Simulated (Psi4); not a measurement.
# BNH3OF (SMILES NB(O)F): HF/STO-3G

What is the vertical ionisation energy of BNH3OF at HF/STO-3G? 

Program for the calculation: Psi4 1.11.

### 1 The molecule

The species is BNH3OF (7 atoms), meant as a singlet with charge 0. As SMILES, `NB(O)F`. The coordinates come from a PBE0-D4/def2-TZVP relaxation. This is one conformer, not always the lowest.

Bond lengths: N1–B2 1.406 Å, B2–O3 1.363 Å, B2–F4 1.337 Å, N1–H5 1.004 Å, N1–H6 1.003 Å, O3–H7 0.957 Å. Angles: N1–B2–O3 125.7°, N1–B2–F4 118.3°, O3–B2–F4 116.0°, B2–N1–H5 121.1°, B2–N1–H6 124.7°, B2–O3–H7 114.6°, H5–N1–H6 114.2°.

### 2 A single-point energy at HF/STO-3G

File job.in:

```
memory 2200 MB

molecule m {
  0 1
  N     -0.531800     0.753400    -0.032100
  B      0.039300    -0.505700    -0.288800
  O      1.106300    -1.044300     0.367000
  F     -0.494800    -1.258200    -1.256300
  H     -1.320400     1.081700    -0.559700
  H     -0.210100     1.394300     0.668500
  H      1.472700    -0.489200     1.055700
  symmetry c1
}

set basis STO-3G
set puream true
set e_convergence 1e-09
set d_convergence 1e-08
set scf_type pk

e_tot, wfn = energy('scf', return_wfn=True)
oeprop(wfn, 'MULLIKEN_CHARGES', 'MAYER_INDICES', 'QUADRUPOLE')
print_variables()
```

On the command line:

```bash
$ psi4 job.in job.out -n 1
```

job.out:

```text
[...]
  Running in c1 symmetry.
[...]
  Nuclear repulsion =  114.658705407158465
[...]
  Multiplicity = 1
[...]
  Nalpha       = 16
  Nbeta        = 16
[...]
    Number of basis functions: 23
[...]
   @RHF iter   1:  -251.79017068317188   -2.22211e+00   1.50404e-02 ADIIS/DIIS
[...]
   @RHF iter  11:  -251.87944440495588   -1.70530e-13   1.63859e-09 DIIS
[...]
    Orbital Energies [Eh]
    ---------------------
    Doubly Occupied:
       1A    -25.896647     2A    -20.251350     3A    -15.300711
       4A     -7.459340     5A     -1.466548     6A     -1.279111
       7A     -1.088680     8A     -0.670474     9A     -0.633564
      10A     -0.614686    11A     -0.515332    12A     -0.511870
      13A     -0.454218    14A     -0.408771    15A     -0.398726
      16A     -0.339867
[...]
  @RHF Final Energy:  -251.87944440495588
   => Energetics <=
    Nuclear Repulsion Energy =            114.6587054071584646
    One-Electron Energy =                -578.4965124888133232
    Two-Electron Energy =                 211.9583626766990108
    Total Energy =                       -251.8794444049558763
[...]
 Multipole Moments:
 ------------------------------------------------------------------------------------
     Multipole            Electronic (a.u.)      Nuclear  (a.u.)        Total (a.u.)
 ------------------------------------------------------------------------------------
 L = 1.  Multiply by 2.5417464519 to convert [e a0] to [Debye]
 Dipole X            :         -0.4111976            0.3641782           -0.0470194
 Dipole Y            :         -3.0489750            4.0138763            0.9649013
 Dipole Z            :         -2.2912347            2.8517547            0.5605200
 Magnitude           :                                                    1.1168831
 L = 2.  Multiply by 1.3450342976 to convert [e a0^2] to [Debye ang]
 Quadrupole XX       :        -78.1950591           63.9898233          -14.2052358
 Quadrupole XY       :         31.0393436          -30.6841642            0.3551794
[...]
  Mulliken Charges: (a.u.)
   Center  Symbol    Alpha    Beta     Spin     Total
       1     N     3.76980  3.76980  0.00000 -0.53959
       2     B     2.20069  2.20069  0.00000  0.59862
       3     O     4.19756  4.19756  0.00000 -0.39511
       4     F     4.61515  4.61515  0.00000 -0.23030
       5     H     0.40634  0.40634  0.00000  0.18733
       6     H     0.41160  0.41160  0.00000  0.17680
       7     H     0.39887  0.39887  0.00000  0.20226
   Total alpha = 16.00000, Total beta = 16.00000, Total charge =  0.00000
  Mayer Bond Indices:
[...]
```

Run time: 2.1 s. Hardware: 1 thread of Intel Xeon Platinum 8259CL at 2.50GHz (Skylake/Cascade Lake), shared host; peak memory 0.18 GiB.

### 3 The doublet cation

File calc.in:

```
memory 2.2 GB

molecule molecule1 {
  1 2
  N     -0.531800     0.753400    -0.032100
  B      0.039300    -0.505700    -0.288800
  O      1.106300    -1.044300     0.367000
  F     -0.494800    -1.258200    -1.256300
  H     -1.320400     1.081700    -0.559700
  H     -0.210100     1.394300     0.668500
  H      1.472700    -0.489200     1.055700
  units angstrom
  symmetry c1
}

set {
  reference uhf
  puream true
  e_convergence 1e-09
  d_convergence 1e-08
  scf_type pk
  maxiter 100
}

E, wfn = energy('hf/STO-3G', return_wfn=True)
oeprop(wfn, 'LOWDIN_CHARGES', 'MAYER_INDICES', 'WIBERG_LOWDIN_INDICES')
```

On the command line:

```bash
$ psi4 -n 1 calc.in calc.out
```

calc.out:

```text
[...]
  Running in c1 symmetry.
[...]
  Nuclear repulsion =  114.658705407158465
[...]
  Multiplicity = 2
[...]
  Nalpha       = 16
  Nbeta        = 15
[...]
    Number of basis functions: 23
[...]
   @UHF iter   1:  -251.47106496127816   -1.90300e+00   1.83840e-02 DIIS/ADIIS
[...]
   @UHF iter  15:  -251.60992423096360   -9.66338e-13   7.82477e-09 DIIS
[...]
   @S^2 Observed:                7.694486435E-01
[...]
    Orbital Energies [Eh]
    ---------------------
    Alpha Occupied:
       1A    -26.203730     2A    -20.572814     3A    -15.870491
       4A     -7.789599     5A     -1.738074     6A     -1.594250
       7A     -1.555506     8A     -1.063899     9A     -1.055645
      10A     -0.935158    11A     -0.926549    12A     -0.793603
      13A     -0.755073    14A     -0.722688    15A     -0.701592
      16A     -0.669699
    Alpha Virtual:
      17A      0.089303    18A      0.211124    19A      0.271533
      20A      0.341013    21A      0.420242    22A      0.558033
      23A      0.668730
[...]
  @UHF Final Energy:  -251.60992423096360
   => Energetics <=
    Nuclear Repulsion Energy =            114.6587054071584646
    One-Electron Energy =                -567.8913814460277081
    Two-Electron Energy =                 201.6227518079056722
    Total Energy =                       -251.6099242309635997
  UHF NO Occupations:
  HONO-2 :   14  A 1.9976205
  HONO-1 :   15  A 1.9946187
[...]
 Multipole Moments:
 ------------------------------------------------------------------------------------
     Multipole            Electronic (a.u.)      Nuclear  (a.u.)        Total (a.u.)
 ------------------------------------------------------------------------------------
 L = 1.  Multiply by 2.5417464519 to convert [e a0] to [Debye]
 Dipole X            :         -0.9995983            0.3641782           -0.6354200
 Dipole Y            :         -1.2377234            4.0138763            2.7761529
 Dipole Z            :         -1.7052700            2.8517547            1.1464847
 Magnitude           :                                                    3.0700506
[...]
```

Run time: 2.2 s. Hardware: 1 thread of Intel Xeon Platinum 8259CL at 2.50GHz (Skylake/Cascade Lake), shared host; peak memory 0.18 GiB.

### 4 Outcome

Level: HF/STO-3G.

| quantity | value |
| --- | --- |
| singlet BNH3OF: total energy | -251.87944 Eh |
| singlet BNH3OF: dipole moment | 2.84 D |
| singlet BNH3OF: HOMO energy | -9.25 eV |
| singlet BNH3OF: LUMO energy | 10.96 eV |
| singlet BNH3OF: HOMO–LUMO gap | 20.20 eV |
| doublet cation: total energy | -251.60992 Eh |
| doublet cation: HOMO energy (highest over α and β) | -16.84 eV |
| doublet cation: LUMO energy (lowest over α and β) | -5.60 eV |
| doublet cation: ⟨S²⟩ | 0.769 |
| vertical ionisation energy (to the doublet cation) | 7.334 eV |

Removing an electron at fixed nuclei costs 7.33 eV (169 kcal/mol). The negative HOMO energy of the first species, 9.25 eV, lies 1.91 eV above that difference. In a minimal basis such a difference can be off by several eV, whatever the method. Mulliken charges (singlet BNH3OF) run from -0.54 on N1 to +0.60 on B2.
